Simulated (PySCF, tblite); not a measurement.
**C4H12AlN3Si: geometry, infrared bands and NMR shifts**

Wanted: the infrared bands and NMR shifts of C4H12AlN3Si (`NCC/N=[CH]/[AlH2-][N+]#C[SiH3]`), by calculation.

Programs: tblite 0.8.0 and PySCF 2.14.0, with density-fitted response routines of our own. Each step states its level of theory. These are calculated values for one molecule in the gas phase, unless marked as measured. Atoms are numbered from 0 throughout.

### Step 1. Starting geometry

21 atoms, charge 0, multiplicity 1; geometry from: force field or distance geometry start.

Bonds of the start (Å): N0–C1 1.44, C1–C2 1.53, C2–N3 1.43, N3–C4 1.28, C4–Al5 1.95, Al5–N6 1.87, N6–C7 1.16, C7–Si8 1.81, N0–H9 1.06, N0–H10 1.05, C1–H11 1.12, C1–H12 1.12, C2–H13 1.11, C2–H14 1.12, C4–H15 1.08, Al5–H16 1.59, Al5–H17 1.59, Si8–H18 1.47, Si8–H19 1.46, Si8–H20 1.47.

### Step 2. Optimising the geometry with GFN2-xTB

The job: settings as JSON, then the geometry in Å.

```
{"job": {"kind": "relax", "xc": "GFN2-xTB", "basis": "xTB"}, "charge": 0, "multiplicity": 1}
N     -4.706000     0.352900    -1.147900
C     -3.722500     0.111700    -0.120400
C     -2.304100     0.158400    -0.702800
N     -1.337000    -0.052700     0.325500
C     -0.075600    -0.063800     0.098300
Al     1.191200    -0.372200     1.554300
N      2.938300    -0.310900     0.883600
C      4.022100    -0.273300     0.474400
Si     5.712500    -0.224600    -0.183900
H     -5.656200     0.387400    -0.680200
H     -4.733300    -0.470900    -1.792000
H     -3.896700    -0.893300     0.354000
H     -3.814900     0.886100     0.689500
H     -2.206200    -0.623200    -1.491000
H     -2.150100     1.168900    -1.166500
H      0.303100     0.105800    -0.901200
H      0.922700    -1.801500     2.207900
H      1.013100     0.757000     2.666100
H      6.631400     0.190800     0.888700
H      6.090600    -1.552300    -0.672400
H      5.768700     0.754400    -1.284500
```

Command:

```sh
OMP_NUM_THREADS=1 python probes_run.py task.json out
```

The driver reads the jobs from task.json and runs them one after another.

The log of the run:

```text
step      E/eV     max force
  0    -711.28011    2.697
  1    -711.50332    2.049
  2    -711.59707    2.937
  3    -711.70587    1.269
  4    -711.76002    0.540
  5    -711.80294    0.549
  6    -711.85953    0.369
  7    -711.87201    0.294
  8    -711.88874    0.264
  9    -711.90402    0.316
 10    -711.92120    0.362
 11    -711.93800    0.333
 12    -711.95570    0.239
 13    -711.96968    0.354
 14    -711.98107    0.436
 15    -711.99430    0.389
 16    -712.01052    0.351
 17    -712.02983    0.396
 18    -712.05580    0.489
 19    -712.09042    0.727
 20    -712.13196    0.685
 21    -712.17488    0.452
 22    -712.21201    0.478
 23    -712.24956    0.417
 24    -712.28125    0.365
 25    -712.29985    0.418
 26    -712.31875    0.313
 27    -712.33549    0.273
 28    -712.35699    0.380
 29    -712.37645    0.357
 30    -712.39713    0.272
 31    -712.41041    0.250
 32    -712.42054    0.284
 33    -712.43095    0.281
 34    -712.44244    0.231
 35    -712.45559    0.262
 36    -712.46979    0.264
 37    -712.48397    0.347
 38    -712.49893    0.341
 39    -712.51367    0.247
 40    -712.52488    0.192
 41    -712.53234    0.162
 42    -712.53803    0.164
 43    -712.54375    0.149
 44    -712.55123    0.199
 45    -712.56000    0.265
 46    -712.56841    0.243
 47    -712.57549    0.192
 48    -712.58116    0.187
 49    -712.58558    0.131
 50    -712.58870    0.115
 51    -712.59077    0.082
 52    -712.59282    0.120
 53    -712.59551    0.143
 54    -712.59834    0.145
 55    -712.60031    0.080
 56    -712.60125    0.099
 57    -712.60186    0.061
 58    -712.60237    0.062
 59    -712.60289    0.042
 60    -712.60331    0.042
 61    -712.60379    0.048
 62    -712.60430    0.047
 63    -712.60479    0.046
 64    -712.60522    0.046
 65    -712.60571    0.046
 66    -712.60631    0.052
 67    -712.60692    0.048
 68    -712.60735    0.041
 69    -712.60762    0.035
 70    -712.60784    0.036
 71    -712.60810    0.036
 72    -712.60836    0.031
 73    -712.60855    0.024
 74    -712.60870    0.025
 75    -712.60882    0.026
 76    -712.60893    0.025
 77    -712.60902    0.025
 78    -712.60911    0.025
 79    -712.60921    0.023
 80    -712.60930    0.018
 81    -712.60937    0.016
 82    -712.60941    0.016
 83    -712.60945    0.020
 84    -712.60951    0.021
 85    -712.60959    0.020
 86    -712.60966    0.020
 87    -712.60972    0.018
 88    -712.60978    0.022
 89    -712.60987    0.025
 90    -712.60999    0.029
 91    -712.61009    0.023
 92    -712.61017    0.021
 93    -712.61025    0.022
 94    -712.61036    0.026
 95    -712.61050    0.032
 96    -712.61065    0.027
 97    -712.61076    0.027
 98    -712.61087    0.026
 99    -712.61099    0.030
100    -712.61114    0.035
101    -712.61128    0.029
102    -712.61137    0.027
103    -712.61144    0.024
104    -712.61149    0.034
105    -712.61154    0.071
106    -712.61163    0.028
107    -712.61175    0.066
108    -712.61196    0.080
109    -712.61217    0.059
110    -712.61245    0.037
111    -712.61272    0.057
112    -712.61297    0.067
113    -712.61320    0.049
114    -712.61351    0.047
115    -712.61397    0.059
116    -712.61458    0.086
117    -712.61510    0.088
118    -712.61546    0.058
119    -712.61574    0.046
120    -712.61602    0.046
121    -712.61618    0.052
122    -712.61633    0.038
123    -712.61643    0.027
124    -712.61653    0.022
125    -712.61664    0.043
126    -712.61675    0.034
127    -712.61684    0.043
128    -712.61692    0.019
129    -712.61700    0.028
130    -712.61709    0.043
131    -712.61720    0.048
132    -712.61732    0.030
133    -712.61742    0.020
134    -712.61753    0.032
135    -712.61774    0.064
136    -712.61811    0.077
137    -712.61867    0.090
138    -712.61928    0.065
139    -712.61970    0.048
140    -712.62002    0.059
141    -712.62029    0.084
142    -712.62083    0.088
143    -712.62147    0.047
144    -712.62204    0.049
145    -712.62239    0.047
146    -712.62283    0.048
147    -712.62352    0.058
148    -712.62454    0.082
149    -712.62503    0.142
150    -712.62572    0.123
151    -712.62678    0.050
152    -712.62726    0.046
153    -712.62811    0.042
154    -712.62842    0.043
155    -712.62915    0.070
156    -712.62967    0.052
157    -712.63024    0.069
158    -712.63080    0.063
159    -712.63128    0.058
160    -712.63170    0.046
161    -712.63215    0.053
162    -712.63257    0.045
163    -712.63297    0.050
164    -712.63338    0.047
165    -712.63383    0.043
166    -712.63417    0.042
167    -712.63452    0.042
168    -712.63494    0.045
169    -712.63541    0.052
170    -712.63589    0.050
171    -712.63637    0.056
172    -712.63692    0.061
173    -712.63756    0.070
174    -712.63830    0.092
175    -712.63907    0.085
176    -712.63972    0.128
177    -712.64027    0.053
178    -712.64083    0.074
179    -712.64154    0.083
180    -712.64265    0.093
181    -712.64438    0.155
182    -712.64660    0.175
183    -712.64904    0.169
184    -712.65099    0.135
185    -712.65229    0.086
186    -712.65341    0.091
187    -712.65461    0.090
188    -712.65532    0.068
189    -712.65619    0.065
190    -712.65691    0.055
191    -712.65754    0.063
192    -712.65810    0.053
193    -712.65854    0.046
194    -712.65874    0.044
195    -712.65898    0.034
196    -712.65912    0.025
197    -712.65928    0.036
198    -712.65946    0.037
199    -712.65960    0.028
200    -712.65973    0.034
201    -712.65984    0.029
202    -712.65993    0.025
203    -712.65999    0.016
204    -712.66003    0.013
205    -712.66006    0.016
206    -712.66009    0.016
207    -712.66012    0.013
208    -712.66015    0.010
209    -712.66018    0.015
210    -712.66021    0.011
211    -712.66023    0.012
212    -712.66024    0.009
```

Relaxation path: (not every step is listed)

```
step  energy from step 0 (eV)  largest force (eV/Å)
   0                   0.0000                2.6966
   1                  -0.2232                2.0490
   2                  -0.3170                2.9367
   3                  -0.4258                1.2689
   4                  -0.4799                0.5405
   5                  -0.5228                0.5487
   6                  -0.5794                0.3689
   7                  -0.5919                0.2938
   8                  -0.6086                0.2637
  27                  -1.0554                0.2725
  46                  -1.2883                0.2428
  65                  -1.3256                0.0463
  84                  -1.3294                0.0210
 103                  -1.3313                0.0239
 122                  -1.3362                0.0375
 141                  -1.3402                0.0845
 160                  -1.3516                0.0463
 179                  -1.3614                0.0830
 198                  -1.3793                0.0371
 207                  -1.3800                0.0129
 208                  -1.3800                0.0105
 209                  -1.3801                0.0149
 210                  -1.3801                0.0107
 211                  -1.3801                0.0118
 212                  -1.3801                0.0092
```

Close pairs (by a distance rule), those that changed most:

```
   bond  before (Å)  after (Å)  change (Å)
 N3–Al5       2.829      1.965      -0.864
 Al5–N6       1.872      1.966      +0.093
 C4–Al5       1.954      2.047      +0.092
 C7–Si8       1.815      1.871      +0.057
  N0–H9       1.060      1.014      -0.046
Al5–H17       1.595      1.556      -0.039
 N0–H10       1.046      1.015      -0.031
 C1–H12       1.124      1.094      -0.031
```

The next job starts from the end point, and lists it.

### Step 3. Vibrational analysis with GFN2-xTB

The job: settings as JSON, then the geometry in Å.

```
{"job": {"kind": "ir", "xc": "GFN2-xTB", "basis": "xTB"}, "charge": 0, "multiplicity": 1}
N     -4.430740     0.294382    -0.544526
C     -3.111496     0.315414     0.064724
C     -2.059109    -0.157415    -0.940293
N     -0.778999    -0.212637    -0.293608
C      0.271020     0.413437    -0.675509
Al     0.579768    -0.609566     1.069911
N      2.470726    -0.072304     1.069530
C      3.563640    -0.123509     0.706090
Si     5.343975    -0.198045     0.134088
H     -5.121208     0.652680     0.106095
H     -4.692727    -0.658291    -0.778335
H     -3.020043    -0.313721     0.966079
H     -2.889263     1.346747     0.352986
H     -2.318303    -1.168660    -1.273677
H     -2.043466     0.510391    -1.812692
H      0.198884     1.030342    -1.587331
H      0.830446    -2.153170     0.984064
H      0.027059    -0.025919     2.402031
H      6.131589     0.300719     1.259020
H      5.599288    -1.602054    -0.169101
H      5.440039     0.665785    -1.040019
```

The log of the run:

```text
mode    cm-1     km/mol
  1     -20.6      0.21
  2      19.2      2.94
  3      27.3      3.66
  4      58.8      2.76
  5      62.4      0.21
  6      69.7      8.19
  7     114.7      0.14
  8     139.0      3.92
  9     206.5      6.23
 10     243.2      0.49
 11     268.5     44.80
 12     271.8      5.90
 13     304.3      9.52
 14     334.0      2.03
 15     405.1     40.76
 16     425.9      4.18
 17     473.5     82.60
 18     508.6     10.13
 19     528.3     58.00
 20     539.4     79.45
 21     560.6     10.99
 22     619.7    468.81
 23     646.9      3.63
 24     749.3    125.44
 25     756.6    317.49
 26     762.2    499.78
 27     791.5    316.19
 28     815.2     10.35
 29     833.1     15.60
 30     925.8    127.71
 31     974.2     11.10
 32    1048.7     29.83
 33    1102.7     70.93
 34    1124.5      5.54
 35    1134.8      8.33
 36    1216.7     13.77
 37    1249.0     60.23
 38    1262.9     17.47
 39    1295.9      4.62
 40    1361.4     13.47
 41    1464.6      3.35
 42    1487.9      0.31
 43    1562.5     31.99
 44    1609.4     78.53
 45    1676.7    345.33
 46    1732.4    198.03
 47    2249.6    519.29
 48    2301.5    290.32
 49    2305.4    134.73
 50    2321.5    192.21
 51    2785.2    183.59
 52    2832.5     79.81
 53    2890.4     90.55
 54    2927.3     31.84
 55    2965.7     47.10
 56    3382.2     15.99
 57    3416.9     11.50
```

The strongest bands and the atoms that carry them (share of the mass-weighted mode):

```
cm⁻¹  km/mol                         atoms
 620   468.8  H17 34 %, H16 32 %, Al5 14 %
 757   317.5  H20 43 %, H19 28 %, H18 20 %
 762   499.8            H20 42 %, H18 40 %
 792   316.2            H17 44 %, H16 43 %
1677   345.3                      H16 89 %
1732   198.0                      H17 90 %
2250   519.3              C7 57 %, N6 41 %
2302   290.3            H18 55 %, H20 41 %
```


### Step 4. Nuclear shieldings: PBE0/pcSseg-1

Settings changed since step 3:

```diff
@@ -1,2 +1,2 @@
-{"job": {"kind": "ir", "xc": "GFN2-xTB", "basis": "xTB"}, "charge": 0, "multiplicity": 1}
+{"job": {"kind": "nmr", "xc": "PBE0", "basis": "pcSseg-1"}, "charge": 0, "multiplicity": 1}
 N     -4.430740     0.294382    -0.544526
```

With the program's defaults for keys left out, this is: GIAO PBE0/pcSseg-1 NMR shielding, non-relativistic, gas phase.

The log of the run:

```text
coarse grid: 18224 points
cycle   1  E = -854.9518421415  dE =  8.201e-01  |g| = 5.219e-01  |ddm| = 4.114e+00
cycle   2  E = -854.8200044111  dE =  1.318e-01  |g| = 9.450e-01  |ddm| = 1.212e+00
cycle   3  E = -855.0187786492  dE = -1.988e-01  |g| = 2.103e-01  |ddm| = 7.238e-01
cycle   4  E = -855.0273499871  dE = -8.571e-03  |g| = 6.098e-02  |ddm| = 1.569e-01
cycle   5  E = -855.0280912277  dE = -7.412e-04  |g| = 1.571e-02  |ddm| = 4.837e-02
cycle   6  E = -855.0281286028  dE = -3.738e-05  |g| = 8.369e-03  |ddm| = 1.535e-02
cycle   7  E = -855.0281434418  dE = -1.484e-05  |g| = 1.752e-03  |ddm| = 6.923e-03
cycle   8  E = -855.0281441279  dE = -6.861e-07  |g| = 3.653e-04  |ddm| = 1.800e-03
final grid: 166088 points
cycle   9  E = -855.0746206480  dE = -3.348e-05  |g| = 8.030e-03  |ddm| = 2.527e-02
cycle  10  E = -855.0746120249  dE =  8.623e-06  |g| = 1.020e-02  |ddm| = 1.584e-02
cycle  11  E = -855.0746355529  dE = -2.353e-05  |g| = 2.240e-03  |ddm| = 8.909e-03
cycle  12  E = -855.0746366353  dE = -1.082e-06  |g| = 4.202e-04  |ddm| = 1.621e-03
cycle  13  E = -855.0746366619  dE = -2.659e-08  |g| = 2.264e-04  |ddm| = 3.615e-04
cycle  14  E = -855.0746366719  dE = -1.001e-08  |g| = 7.048e-05  |ddm| = 1.675e-04
cycle  15  E = -855.0746366729  dE = -1.050e-09  |g| = 1.927e-05  |ddm| = 6.027e-05
cycle  16  E = -855.0746366730  dE = -7.549e-11  |g| = 3.589e-06  |ddm| = 1.715e-05
converged SCF energy = -855.0746366730

GIAO shielding tensors (ppm)
atom      isotropic    diamagn.    paramagn.     s11        s22        s33       span
  0 N      233.917     307.521     -73.604    194.067    248.433    259.251     65.185
  1 C      138.037     249.611    -111.575    120.572    131.052    162.485     41.913
  2 C      112.208     246.151    -133.942     73.656    103.741    159.228     85.571
  3 N     -114.037     337.051    -451.088   -345.403   -217.535    220.827    566.230
  4 C      -68.752     261.207    -329.958   -262.091    -71.536    127.371    389.462
  5 Al     525.219     796.774    -271.555    423.238    481.422    670.997    247.758
  6 N      -39.477     335.035    -374.511   -228.699   -220.320    330.589    559.288
  7 C       49.412     267.937    -218.525    -49.868    -26.560    224.665    274.532
  8 Si     444.760     879.410    -434.650    442.384    444.564    447.333      4.949
  9 H       30.815      25.915       4.900     23.517     27.898     41.031     17.513
 10 H       31.513      27.809       3.704     24.650     29.769     40.119     15.469
 11 H       27.757      33.278      -5.521     22.663     27.229     33.378     10.715
 12 H       29.032      32.427      -3.395     25.205     28.978     32.912      7.707
 13 H       27.681      32.075      -4.394     25.375     28.462     29.207      3.832
 14 H       28.617      31.866      -3.249     27.001     28.293     30.557      3.556
 15 H       20.363      35.650     -15.287     11.511     23.839     25.740     14.230
 16 H       27.695      31.976      -4.281     24.307     27.566     31.210      6.903
 17 H       28.352      31.568      -3.217     24.681     28.099     32.275      7.594
 18 H       27.362      25.964       1.398     24.019     25.712     32.356      8.338
 19 H       27.328      27.596      -0.268     24.022     25.951     32.009      7.987
 20 H       27.290      28.448      -1.158     23.836     25.863     32.170      8.335
```

Wall time 1.8 min (1 thread of Arm Neoverse N1, shared host); peak memory 1 GiB.

Shifts follow as δ = σ(reference) − σ, with reference shieldings (ppm) from runs at the same level and on the same kind of geometry: ¹H TMS 31.72, ¹³C TMS 186.9, ²⁹Si TMS 349.2, ¹⁵N NH3 267.7, ²⁷Al AlH4- 490.0. The references are single molecules in the gas phase, so shifts against H2O, NH3, PH3, H3PO4 or CFCl3 are not on the usual liquid scales and can be off by tens of ppm. Shifts against hydride references such as AlH4− lie on their own scale. Each atom is listed at this fixed geometry, with no averaging over motion; a spectrum would average atoms that exchange fast.

```
atoms  σ (ppm)  δ (ppm)
   C4    -68.8    255.7
   C7     49.4    137.5
   C2    112.2     74.7
   C1    138.0     48.9
  H15    20.36    11.35
  H20    27.29     4.43
  H19    27.33     4.39
  H18    27.36     4.35
  H13    27.68     4.04
  H16    27.69     4.02
  H11    27.76     3.96
  H17    28.35     3.37
  H14    28.62     3.10
  H12    29.03     2.68
   H9    30.82     0.90
  H10    31.51     0.20
   N3   -114.0    381.8
   N6    -39.5    307.2
   N0    233.9     33.8
  Al5    525.2    -35.3
  Si8    444.8    -95.6
```

The run also stored atomic charges by several schemes (e):

```
atoms  Mulliken    IAO  Hirshfeld  ESP fit
   N0     -0.46  -0.58      -0.24    -1.04
   C1     -0.09  -0.14      -0.03     0.22
   C2      0.03  -0.16      -0.02     0.28
   N3     -0.58  -0.26      -0.11    -0.25
   C4     -0.16  -0.29      -0.11    -0.32
  Al5      0.80   0.60       0.27     0.61
   N6     -0.31  -0.13      -0.07    -0.16
   C7      0.01  -0.06       0.06     0.04
  Si8      0.59   0.64       0.41     0.47
```

Mayer bond orders: N0–C1 1.02, C1–C2 1.02, C2–N3 0.92, N3–C4 1.63, C4–Al5 0.47, Al5–N6 0.37, N6–C7 2.68, C7–Si8 0.81.

### Step 5. What came out

```
                                 quantity                                                                        value
strongest single infrared mode (GFN2-xTB)                                                        2250 cm⁻¹, 519 km/mol
             zero-point energy (GFN2-xTB)                                                                91.7 kcal/mol
   ¹³C shifts against TMS (PBE0/pcSseg-1)                                                 255.7, 137.5, 74.7, 48.9 ppm
    ¹H shifts against TMS (PBE0/pcSseg-1)  11.35, 4.43, 4.39, 4.35, 4.04, 4.02, 3.96, 3.37, 3.10, 2.68, 0.90, 0.20 ppm
   ¹⁵N shifts against NH3 (PBE0/pcSseg-1)                                                       381.8, 307.2, 33.8 ppm
²⁷Al shifts against AlH4- (PBE0/pcSseg-1)                                                                    -35.3 ppm
  ²⁹Si shifts against TMS (PBE0/pcSseg-1)                                                                    -95.6 ppm
```

**Reading.** Relaxing lowered the energy by 1.380 eV in 212 steps; the close pair that moved most is N3–Al5, from 2.829 to 1.965 Å. The lowest mode is imaginary (21i cm⁻¹), so the xTB geometry is not a minimum. The strongest single mode, at 2250 cm⁻¹, moves mainly C7 and N6. GFN2-xTB is a fitted tight-binding method: band positions and strengths are rough. Its intensities can rank the bands wrongly. The structure rearranged or came apart on optimisation; the results belong to the end geometry, not to the formula as drawn. Shifts at one fixed geometry are not the observed spectrum, which averages over the motion.
